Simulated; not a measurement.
**triplet BSiH4O2F: levels of theory compared**

Wanted: a comparison of 6 runs (UB3LYP/6-31G*, UB3LYP/def2-SVP, UBLYP/def2-SVP, UHSE06/def2-SVP, UPBE-QIDH/def2-SVP, USVWN5/def2-SVP) of triplet BSiH4O2F. 

The calculation is run with an electronic-structure code.

127 further runs of the same task are left out: 127 set aside as unsound or not needed. Runs told in other sessions of the task aren't counted.

### Step 1. The system as given

BSiH4O2F has 9 atoms, charge 0, and is taken as a triplet. SMILES of the parent species: `O[SiH2]B(O)F`. The coordinates come from a PBE0-D4/def2-TZVP relaxation. This is one conformer, not always the lowest. That shape belongs to the parent species and isn't relaxed for this state.

Bond lengths: O1–Si2 1.653 Å, Si2–B3 2.035 Å, B3–O4 1.347 Å, B3–F5 1.342 Å, O1–H6 0.958 Å, Si2–H7 1.484 Å, Si2–H8 1.493 Å, O4–H9 0.965 Å. Some angles: O1–Si2–B3 110.9°, Si2–B3–O4 121.6°, Si2–B3–F5 119.7°, O4–B3–F5 118.7°, O1–Si2–H7 106.4°, O1–Si2–H8 111.4°, B3–Si2–H7 111.6°, B3–Si2–H8 108.7°, Si2–O1–H6 117.1°, B3–O4–H9 113.7°.

### Step 2. The energy at UB3LYP/6-31G(d) (spherical functions) (run 1)

Input file run.yaml:

```yaml
crystal:
  periodic: [false, false, false]
  atoms:
    - {symbol: O, position_ang: [1.152500, 0.650100, 1.703000]}
    - {symbol: Si, position_ang: [0.837600, -0.439800, 0.500200]}
    - {symbol: B, position_ang: [-0.701500, 0.194000, -0.670900]}
    - {symbol: O, position_ang: [-0.968000, -0.381600, -1.859000]}
    - {symbol: F, position_ang: [-1.488500, 1.196900, -0.250400]}
    - {symbol: H, position_ang: [0.401000, 1.098100, 2.092900]}
    - {symbol: H, position_ang: [2.093300, -0.579800, -0.278100]}
    - {symbol: H, position_ang: [0.493300, -1.781600, 1.056300]}
    - {symbol: H, position_ang: [-1.731300, -0.002600, -2.311100]}
basis:
  gaussian: {orbitals: 6-31G_st_-spherical.json}
magnetization: {spin_polarized: true, initial_magnetization: 2}
hamiltonian: {xc: {name: B3LYP}}
accuracy: high
output: {orbitals: {seedname: orbitals}}
```

The basis set 6-31G* is read from a file made from the Basis Set Exchange's data (not shown).

Launch:

```
$ dft run run.yaml --threads 1 --pin off --max-ram 3480MiB --events-out events.jsonl --progress --plain --runs-dir runs
```

Output:

```text
Warning: RAYON_NUM_THREADS=1 ignored (pool sized by the plan → 1); use --threads N
Functional definition: B3LYP
  name "B3LYP"
  parameter a0 = 0.2
  parameter ax = 0.72
  parameter ac = 0.81
  exchange = (1 - a0 - ax)*slater_x + ax*b88_x + a0*exact_x
  correlation = (1 - ac)*vwn_rpa_c + ac*lyp_c
1862 factors; integrals over basis functions are off by at most 6.0e-9 eV
mean field evaluation 1: about -15419.9594 eV, gradient 4.7e1 eV
mean field evaluation 2: about -15399.1892 eV, gradient 8.5e1 eV
mean field evaluation 4: about -15427.3461 eV, gradient 4.9e0 eV
mean field evaluation 8: about -15427.6508 eV, gradient 6.9e-1 eV
mean field evaluation 16: about -15427.6560 eV, gradient 1.1e-2 eV
mean field evaluation 32: about -15427.6561 eV, gradient 8.6e-7 eV
mean field -15427.65605260 eV, -566.9559026922 hartree, gradient 4.0e-8 eV, S^2 2.004025; 2 other end points of the search recorded, 0 dependent functions left out
reference -15427.65609223 eV, -566.9559041486 hartree; 25, 23 occupied and 57, 59 virtual orbitals, 1862 factors
Total energy: -15427.65609223 eV, -566.9559041486 hartree
```

Wall time 22 s (1 thread of Arm Neoverse V2, shared host); peak memory 0.4 GiB.

### Step 3. The energy at UB3LYP/def2-SVP (run 2)

Input file job.yaml:

```yaml
crystal:
  periodic: [false, false, false]
  atoms:
    - {symbol: O, position_ang: [1.152500, 0.650100, 1.703000]}
    - {symbol: Si, position_ang: [0.837600, -0.439800, 0.500200]}
    - {symbol: B, position_ang: [-0.701500, 0.194000, -0.670900]}
    - {symbol: O, position_ang: [-0.968000, -0.381600, -1.859000]}
    - {symbol: F, position_ang: [-1.488500, 1.196900, -0.250400]}
    - {symbol: H, position_ang: [0.401000, 1.098100, 2.092900]}
    - {symbol: H, position_ang: [2.093300, -0.579800, -0.278100]}
    - {symbol: H, position_ang: [0.493300, -1.781600, 1.056300]}
    - {symbol: H, position_ang: [-1.731300, -0.002600, -2.311100]}
basis:
  gaussian: {orbitals: def2-SVP}
magnetization: {spin_polarized: true, initial_magnetization: 2}
hamiltonian: {xc: {name: B3LYP}}
accuracy: high
output: {orbitals: {seedname: orbitals}}
```

Launch:

```
$ dft run job.yaml --threads 1 --pin off --max-ram 3480MiB --events-out events.jsonl --progress --plain --runs-dir runs
```

Output, shortened:

```text
Warning: RAYON_NUM_THREADS=1 ignored (pool sized by the plan → 1); use --threads N
[... 7 set-up lines as earlier in the session ...]
2070 factors; integrals over basis functions are off by at most 6.6e-9 eV
mean field evaluation 1: about -15412.6723 eV, gradient 4.8e1 eV
mean field evaluation 2: about -15390.7305 eV, gradient 8.6e1 eV
mean field evaluation 4: about -15420.3771 eV, gradient 4.4e0 eV
mean field evaluation 8: about -15420.6445 eV, gradient 7.3e-1 eV
mean field evaluation 16: about -15420.6481 eV, gradient 3.1e-3 eV
mean field evaluation 32: about -15420.6481 eV, gradient 7.5e-7 eV
mean field -15420.64810738 eV, -566.6983654555 hartree, gradient 5.2e-8 eV, S^2 2.004278; 2 other end points of the search recorded, 0 dependent functions left out
reference -15420.64814760 eV, -566.6983669335 hartree; 25, 23 occupied and 69, 71 virtual orbitals, 2070 factors
Total energy: -15420.64814760 eV, -566.6983669335 hartree
```

Wall time 23 s (1 thread of Arm Neoverse V2, shared host); peak memory 0.47 GiB.

Runs 3 to 5 aren't shown in full; the table further down has their settings and results.

### Step 4. The energy at USVWN5/def2-SVP (run 6)

job.yaml: that of step 3 with these lines changed.

```diff
@@ -1 +1,3 @@
+basis:
+  gaussian: {orbitals: def2-SVP}
 crystal:
@@ -12,6 +14,4 @@
     - {symbol: H, position_ang: [-1.731300, -0.002600, -2.311100]}
-basis:
-  gaussian: {orbitals: def2-SVP}
 magnetization: {spin_polarized: true, initial_magnetization: 2}
-hamiltonian: {xc: {name: B3LYP}}
+hamiltonian: {xc: {name: SVWN5}}
 accuracy: high
```

Launch:

```
$ dft run job.yaml --threads 1 --pin off --max-ram 3480MiB --events-out events.jsonl --progress --plain --runs-dir runs
```

Output:

```text
Warning: RAYON_NUM_THREADS=1 ignored (pool sized by the plan → 1); use --threads N
Functional definition: SVWN5
  name "SVWN5"
  exchange = slater_x
  correlation = vwn5_c
2070 factors; integrals over basis functions are off by at most 6.6e-9 eV
mean field evaluation 1: about -15325.1785 eV, gradient 5.1e1 eV
mean field evaluation 2: about -15260.8782 eV, gradient 1.2e2 eV
mean field evaluation 4: about -15333.5785 eV, gradient 1.5e1 eV
mean field evaluation 8: about -15334.4075 eV, gradient 3.9e-1 eV
mean field evaluation 16: about -15334.4047 eV, gradient 9.2e-4 eV
mean field evaluation 32: about -15331.9739 eV, gradient 1.3e1 eV
mean field -15334.40467028 eV, -563.5289776000 hartree, gradient 1.1e-8 eV, S^2 2.002018; 6 other end points of the search recorded, 0 dependent functions left out
reference -15334.40467360 eV, -563.5289777220 hartree; 25, 23 occupied and 69, 71 virtual orbitals, 2070 factors
Total energy: -15334.40467360 eV, -563.5289777220 hartree
```

Wall time 8.7 s (1 thread of Arm Neoverse V2, shared host); peak memory 0.28 GiB.

### Step 5. Overview of the runs

```
run                                level  frozen core orbitals  energy (Eh)  HOMO energy (eV)   ⟨S²⟩  wall time
  1  UB3LYP/6-31G* (spherical functions)                     –  -566.955904             -2.28  2.004       22 s
  2                      UB3LYP/def2-SVP                     –  -566.698367             -2.55  2.004       23 s
  3                       UBLYP/def2-SVP                     –  -566.624727             -1.43  2.003       17 s
  4                      UHSE06/def2-SVP                     –  -566.246287             -2.50  2.005       22 s
  5                   UPBE-QIDH/def2-SVP                     9  -566.055666             -4.82  2.008       20 s
  6                      USVWN5/def2-SVP                     –  -563.528978             -1.69  2.002      8.7 s
```

### Step 6. What came out

| quantity | value |
| --- | --- |
| run 6: total energy | -563.52898 Eh |
| run 6: HOMO energy (highest over α and β) | -1.69 eV |
| run 6: ⟨S²⟩ | 2.002 |

Totals of different functionals can't be ranked against each other. All runs together took 1.9 min, the longest 23 s.
